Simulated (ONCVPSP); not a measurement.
**Oxygen: generating and testing an ONCV potential**

Do these settings give a usable potential? It is generated, then checked for transferability, scattering, ghosts and hardness.

Program: ONCVPSP 4.0.1. Reference atom: PBE, scalar-relativistic, spherical and spin-unpolarised. All values are calculated.

## (1) Starting point

The settings as typed:

```
element                 : oxygen (O, Z = 8)
type                    : optimised norm-conserving Vanderbilt (ONCV)
frozen core             : [He]
valence charge          : 6
reference configuration : 2s2 2p4
partial waves           : 2s: rc 0.80 bohr, ncon 4, nbas 7, qcut 6.6 1/bohr, 3 projectors, debl 1 Ha; 2p: rc 1.45 bohr, ncon 4, nbas 7, qcut 9.5 1/bohr, 2 projectors, debl 0.9 Ha; d scattering state at 0.33 Ha: rc 1.10 bohr, ncon 4, nbas 9, qcut 8.1 1/bohr, 2 projectors, debl 3.2 Ha
local potential         : polynomial inside 0.70 bohr (lpopt 1, dvloc0 6 Ha)
core correction         : not asked for
```

The nodes and maxima of the atom's own shells, from an earlier all-electron run, set the scale for the radii.

All-electron outer shells of the reference configuration (PBE, scalar-relativistic, ld1.x):

| shell | level (eV) | outermost node (bohr) | outermost maximum (bohr) |
| --- | --- | --- | --- |
| 1s | -514.70 | – | 0.13 |
| 2s | -23.96 | 0.28 | 0.87 |
| 2p | -9.03 | – | 0.82 |

## (2) Generating the potential

File O.dat:

```
# ATOM AND REFERENCE CONFIGURATION
# atsym  z   nc   nv     iexc    psfile
  O 8.00    1    2        4      upf
#
#   n    l    f
    1    0    2.00
    2    0    2.00
    2    1    4.00
#
# PSEUDOPOTENTIAL AND OPTIMIZATION
# lmax
    2
#
#   l,   rc,      ep,       ncon, nbas, qcut
    0    0.80    0.00    4    7    6.60
    1    1.45    0.00    4    7    9.50
    2    1.10    0.33    4    9    8.10
#
# LOCAL POTENTIAL
# lloc, lpopt,  rc(5),   dvloc0
    4    1    0.70    6.00
#
# VANDERBILT-KLEINMAN-BYLANDER PROJECTORs
# l, nproj, debl
    0    3    1.00
    1    2    0.90
    2    2    3.20
#
# MODEL CORE CHARGE
# icmod, fcfact, rcfact
    0    0.00    0.00
#
# LOG DERIVATIVE ANALYSIS
# epsh1, epsh2, depsh
   -2.00    5.00    0.02
#
# OUTPUT GRID
# rlmax, drl
    6.00    0.01
#
# TEST CONFIGURATIONS
# ncnf
    4
# nvcnf
#   n    l    f
    2
    2    0    2.00
    2    1    3.00
#
    2
    2    0    2.00
    2    1    2.00
#
    2
    2    0    2.00
    2    1    1.00
#
    2
    2    0    1.00
    2    1    4.00
#
```

Run with:

```bash
$ oncvpsp.x < O.dat > O.out
```

What the program wrote to O.out (without the consistency checks and plot data):

```text
ONCVPSP  (Optimized Norm-Conservinng Vanderbilt PSeudopotential)
scalar-relativistic version 4.0.1

#   n    l    f        energy (Ha)
    1    0    2.00    -1.8914769E+01
    2    0    2.00    -8.8057190E-01
    2    1    4.00    -3.3186936E-01

Reference configufation results
  iterations    20
  all-electron total energy (Ha)   -7.50018258D+01

Begin loop to  construct optimized pseudo wave functions
and semi-local pseudopoentials for all angular momenta

   Wellstate for l =  0  n =  3
     eigenvalue =   0.1194
     asymptotic potential =   0.6194
     half-point radius =  7.0342

   Wellstate for l =  0  n =  4
     eigenvalue =   1.1194
     asymptotic potential =   1.6194
     half-point radius =  4.5452

Calculating optimized projector #   1

 for l=   0

    Fraction of norm inside rc  0.276808
    Optimizing pswf for qcut=   6.62 a_B^-1,  ecut=  21.91 Ha
    Residual kinetic energy error=  1.79D-02 Ha

    Energy error per electron        Cutoff
         Ha          eV             Ha
         0.01000     0.27211       26.59
         0.00100     0.02721      144.03
         0.00010     0.00272      184.39
         0.00001     0.00027      217.44

Calculating optimized projector #   2

 for l=   0

    Fraction of norm inside rc  0.024851
    Optimizing pswf for qcut=   6.62 a_B^-1,  ecut=  21.91 Ha
    Residual kinetic energy error=  1.98D-03 Ha

    Energy error per electron        Cutoff
         Ha          eV             Ha
         0.01000     0.27211        4.56
         0.00100     0.02721       26.39
         0.00010     0.00272      115.43
         0.00001     0.00027      248.77

Calculating optimized projector #   3

 for l=   0

    Fraction of norm inside rc  0.038309
    Optimizing pswf for qcut=   6.62 a_B^-1,  ecut=  21.91 Ha
    Residual kinetic energy error=  4.14D-03 Ha

    Energy error per electron        Cutoff
         Ha          eV             Ha
         0.01000     0.27211       15.48
         0.00100     0.02721       31.32
         0.00010     0.00272      217.66
         0.00001     0.00027      270.01

   Wellstate for l =  1  n =  3
     eigenvalue =   0.5681
     asymptotic potential =   1.0681
     half-point radius =  3.7828

Calculating optimized projector #   1

 for l=   1

    Fraction of norm inside rc  0.686051
    Optimizing pswf for qcut=   9.51 a_B^-1,  ecut=  45.25 Ha
    Residual kinetic energy error=  1.32D-06 Ha

    Energy error per electron        Cutoff
         Ha          eV             Ha
         0.01000     0.27211       24.21
         0.00100     0.02721       31.41
         0.00010     0.00272       36.93
         0.00001     0.00027       41.64

Calculating optimized projector #   2

 for l=   1

    Fraction of norm inside rc  0.131298
    Optimizing pswf for qcut=   9.51 a_B^-1,  ecut=  45.25 Ha
    Residual kinetic energy error=  1.91D-06 Ha

    Energy error per electron        Cutoff
         Ha          eV             Ha
         0.01000     0.27211       22.12
         0.00100     0.02721       30.39
         0.00010     0.00272       36.82
         0.00001     0.00027       42.08

   Wellstate for l =  2  n =  3
     eigenvalue =   0.3300
     asymptotic potential =   0.8300
     half-point radius =  7.0869

   Wellstate for l =  2  n =  4
     eigenvalue =   3.5300
     asymptotic potential =   4.0300
     half-point radius =  2.4240

Calculating optimized projector #   1

 for l=   2

    Fraction of norm inside rc  0.001701
    Optimizing pswf for qcut=   8.08 a_B^-1,  ecut=  32.68 Ha
    Residual kinetic energy error=  1.09D-06 Ha

    Energy error per electron        Cutoff
         Ha          eV             Ha
         0.01000     0.27211        1.22
         0.00100     0.02721        4.89
         0.00010     0.00272       13.04
         0.00001     0.00027       23.23

Calculating optimized projector #   2

 for l=   2

    Fraction of norm inside rc  0.136384
    Optimizing pswf for qcut=   8.08 a_B^-1,  ecut=  32.68 Ha
    Residual kinetic energy error=  4.69D-04 Ha

    Energy error per electron        Cutoff
         Ha          eV             Ha
         0.01000     0.27211       19.07
         0.00100     0.02721       29.57
         0.00010     0.00272       39.48
         0.00001     0.00027      102.35

Construct Vanderbilt / Kleinmman-Bylander projectors

B matrix Hermiticity error, ll=   0
   1   2    3.0183E-05
   1   3   -8.1853E-05
   2   3    1.3334E-05

  Orthonormal projector coefficients -2.3692E+02  7.2742E+01  6.2289E+00

B matrix Hermiticity error, ll=   1
   1   2    4.1150E-05

  Orthonormal projector coefficients -4.0001E+00 -8.7241E-01

B matrix Hermiticity error, ll=   2
   1   2    9.5231E-06

  Orthonormal projector coefficients -5.4871E+00 -9.0608E-01

Pseudoatom total energy  -15.688873

Diagnostic tests using Vanderbilt-Kleinman-Bylander pseudopotentials
  1 or more projectors used as specified by nproj input data

   l    rcore       rmatch      e in        delta e   norm test  slope test

   0   0.8037126   0.8281151  -0.8805719  -0.0000156   1.0000466   0.9999202
   0   0.8037126   0.8281151   0.1194281   0.0000227   1.0001869   1.0001869
   0   0.8037126   0.8281151   1.1194281   0.0000328   1.0002236   1.0002236

   1   1.4531180   1.4972378  -0.3318694  -0.0000030   1.0000377   1.0000480
   1   1.4531180   1.4972378   0.5681306  -0.0000005   1.0000983   1.0000983

   2   1.1035545   1.1370608   0.3300000   0.0000204   1.0000609   1.0000609
   2   1.1035545   1.1370608   3.5300000   0.0000663   1.0001492   1.0001492

 Testing for bound ghosts
   n   l    E NL Schr. Eq   E Basis Diag.   E Cutoff

       0                      -17.767973    403.07  WARNING - GHOST(-)
   1   0       -0.880588       -0.797182    403.07

   2   1       -0.331872       -0.327194    105.09

 Testing for highly-localized positive-energy ghosts
       l    <radius>/rc     E Basis Diag.   E Cutoff

Test configuration 0

   n   l     f        eae           eps        diff
   1   0  2.0000  -18.91476935
   2   0  2.0000   -0.88057190   -0.88058752   -1.56D-05
   2   1  4.0000   -0.33186936   -0.33187235   -3.00D-06

    Total energies and differences
      AE_ref= -7.50018258D+01  AE_tst= -7.50018258D+01  dif=  0.00D+00
      PS_ref= -1.56888732D+01  PS_tst= -1.56888732D+01  dif= -1.60D-14
      PSP excitation error=  1.60D-14

Test configuration 1

   n   l     f        eae           eps        diff
   1   0  2.0000  -19.60819054
   2   0  2.0000   -1.45761465   -1.45773786   -1.23D-04
   2   1  3.0000   -0.89851879   -0.89639357    2.13D-03

    Total energies and differences
      AE_ref= -7.50018258D+01  AE_tst= -7.43980121D+01  dif=  6.04D-01
      PS_ref= -1.56888732D+01  PS_tst= -1.50857778D+01  dif=  6.03D-01
      PSP excitation error=  7.18D-04

Test configuration 2

   n   l     f        eae           eps        diff
   1   0  2.0000  -20.49678569
   2   0  2.0000   -2.14418580   -2.14193153    2.25D-03
   2   1  2.0000   -1.58911092   -1.57881937    1.03D-02

    Total energies and differences
      AE_ref= -7.50018258D+01  AE_tst= -7.31637494D+01  dif=  1.84D+00
      PS_ref= -1.56888732D+01  PS_tst= -1.38569661D+01  dif=  1.83D+00
      PSP excitation error=  6.17D-03

Test configuration 3

   n   l     f        eae           eps        diff
   1   0  2.0000  -21.56493167
   2   0  2.0000   -2.92121457   -2.91067879    1.05D-02
   2   1  1.0000   -2.38713604   -2.35665027    3.05D-02

    Total energies and differences
      AE_ref= -7.50018258D+01  AE_tst= -7.11841145D+01  dif=  3.82D+00
      PS_ref= -1.56888732D+01  PS_tst= -1.18963280D+01  dif=  3.79D+00
      PSP excitation error=  2.52D-02

Test configuration 4

   n   l     f        eae           eps        diff
   1   0  2.0000  -19.61220693
   2   0  1.0000   -1.46270236   -1.46453705   -1.83D-03
   2   1  4.0000   -0.90252812   -0.90359629   -1.07D-03

    Total energies and differences
      AE_ref= -7.50018258D+01  AE_tst= -7.38383737D+01  dif=  1.16D+00
      PS_ref= -1.56888732D+01  PS_tst= -1.45246720D+01  dif=  1.16D+00
      PSP excitation error= -7.49D-04
```

Run time: 4.1 s. Hardware: 1 thread of AMD EPYC 7B13, shared host.

Partial waves on a coarse radial grid (AE all-electron, PS pseudo):

```csv
r (bohr),2p AE,2p PS
0.072,0.0595,0.0238
0.145,0.1847,0.0934
0.217,0.3230,0.1979
0.290,0.4547,0.3270
0.362,0.5666,0.4625
0.435,0.6589,0.5937
0.507,0.7297,0.7054
0.580,0.7823,0.7932
0.652,0.8171,0.8517
0.725,0.8375,0.8837
0.798,0.8457,0.8926
0.870,0.8439,0.8842
0.942,0.8345,0.8646
1.015,0.8188,0.8383
1.088,0.7986,0.8094
1.160,0.7754,0.7803
1.232,0.7498,0.7515
1.305,0.7224,0.7227
1.378,0.6939,0.6939
1.450,0.6654,0.6654
1.522,0.6369,0.6368
1.595,0.6081,0.6081
1.668,0.5798,0.5798
1.740,0.5525,0.5525
1.812,0.5260,0.5260
1.885,0.4999,0.4999
```

## (3) The configuration tests of the same run

Energies count from the reference configuration 2s2 2p4; the error is all-electron less pseudo.

| valence configuration | charge | ΔE all-electron (eV) | error AE − PS (meV) |
| --- | --- | --- | --- |
| 2s2 2p3 | +1 | 16.431 | +20 |
| 2s2 2p2 | +2 | 50.017 | +168 |
| 2s2 2p1 | +3 | 103.886 | +686 |
| 2s1 2p4 | +1 | 31.659 | -20 |

## (4) Logarithmic derivatives

Taken from the files of the generation run. The phase is arctan(r·R′/R) of the radial function R, unwrapped, with energies in Ha. A pole is an energy at which the radial function vanishes at the test radius. The pseudo phase is shifted by a multiple of π to meet the all-electron one at the reference energy. Levels narrower than the energy grid can be missing from the poles. The last column is the largest difference on the grid between −0.5 and +0.5 Ha.

| channel | radius (bohr) | reference (Ha) | poles AE | poles PS | window around the reference with phases within 0.05 rad (Ha) | largest difference near zero (rad) |
| --- | --- | --- | --- | --- | --- | --- |
| s | 0.81 | -0.88 | none | none | the whole range | 0.000 |
| p | 1.47 | -0.33 | 0.53 | 0.53 | the whole range | 0.000 |
| d | 1.12 | 0.33 | none | none | the whole range | 0.000 |

Phases (rad) along the scan:

```csv
E (Ha),s AE,s PS,p AE,p PS
-1.98,-0.306,-0.306,0.940,0.940
-1.62,-0.443,-0.443,0.773,0.773
-1.26,-0.571,-0.571,0.458,0.458
-0.90,-0.686,-0.686,-0.141,-0.141
-0.54,-0.789,-0.789,-0.821,-0.821
-0.18,-0.878,-0.878,-1.221,-1.221
0.18,-0.957,-0.957,-1.436,-1.436
0.54,-1.025,-1.025,-1.574,-1.574
0.90,-1.085,-1.085,-1.681,-1.681
1.26,-1.137,-1.137,-1.780,-1.780
1.62,-1.183,-1.183,-1.891,-1.891
1.98,-1.223,-1.223,-2.034,-2.034
2.34,-1.260,-1.260,-2.252,-2.252
2.70,-1.292,-1.292,-2.621,-2.619
3.06,-1.321,-1.321,-3.187,-3.182
3.42,-1.348,-1.348,-3.725,-3.720
3.78,-1.372,-1.372,-4.057,-4.052
4.14,-1.394,-1.394,-4.247,-4.243
4.50,-1.415,-1.415,-4.365,-4.362
4.86,-1.434,-1.434,-4.445,-4.442
```

## (5) Plane-wave cutoff and ghosts

From the same output: the cutoffs (Ha) at which the residual kinetic energy of the hardest occupied pseudo-wave falls to 1 and 0.1 mHa per electron are 144 Ha and 184 Ha.

The program's own ghost test: GHOST(-) flagged for s at -483.5 eV; no localised positive-energy state flagged.

Cutoff (Ha) at which the first wave of each channel reaches a given error (Ha per electron):

```csv
error,s,p,d
1.0e-02,26.6,24.2,1.2
3.2e-03,68.1,28.0,2.5
1.0e-03,144.0,31.4,4.9
3.2e-04,168.0,34.3,8.5
1.0e-04,184.4,36.9,13.0
3.2e-05,198.7,39.3,18.2
1.0e-05,217.4,41.6,23.2
```

## (6) Outcome

```
                                                quantity                  value
  cutoffs for 1 and 0.1 mHa per electron, occupied waves      144 Ha and 184 Ha
                                            bound ghosts        s at -483.49 eV
                                          GHOST(+) flags     none at low energy
                            largest test error (AE − PS)  +686 meV, for 2s2 2p1
largest phase difference near zero energy, channels read              0.000 rad
```

What this shows: A bound ghost (s) makes it unfit for use: electrons can fall into a state that the atom doesn't have. The worst unpolarised test, 2s2 2p1, is off by 686 meV on 103.9 eV; by total energies transferability rates as poor. That test lies far up in energy; among those under 40 eV, nearer to bonding, the largest error is 20 meV. The potential is very hard: the looser tolerance needs 144 Ha. At the looser tolerance the 2s wave is the slowest; 2p needs 31 Ha. Near zero energy the phases of the channels with partial waves agree within 0.001 rad.
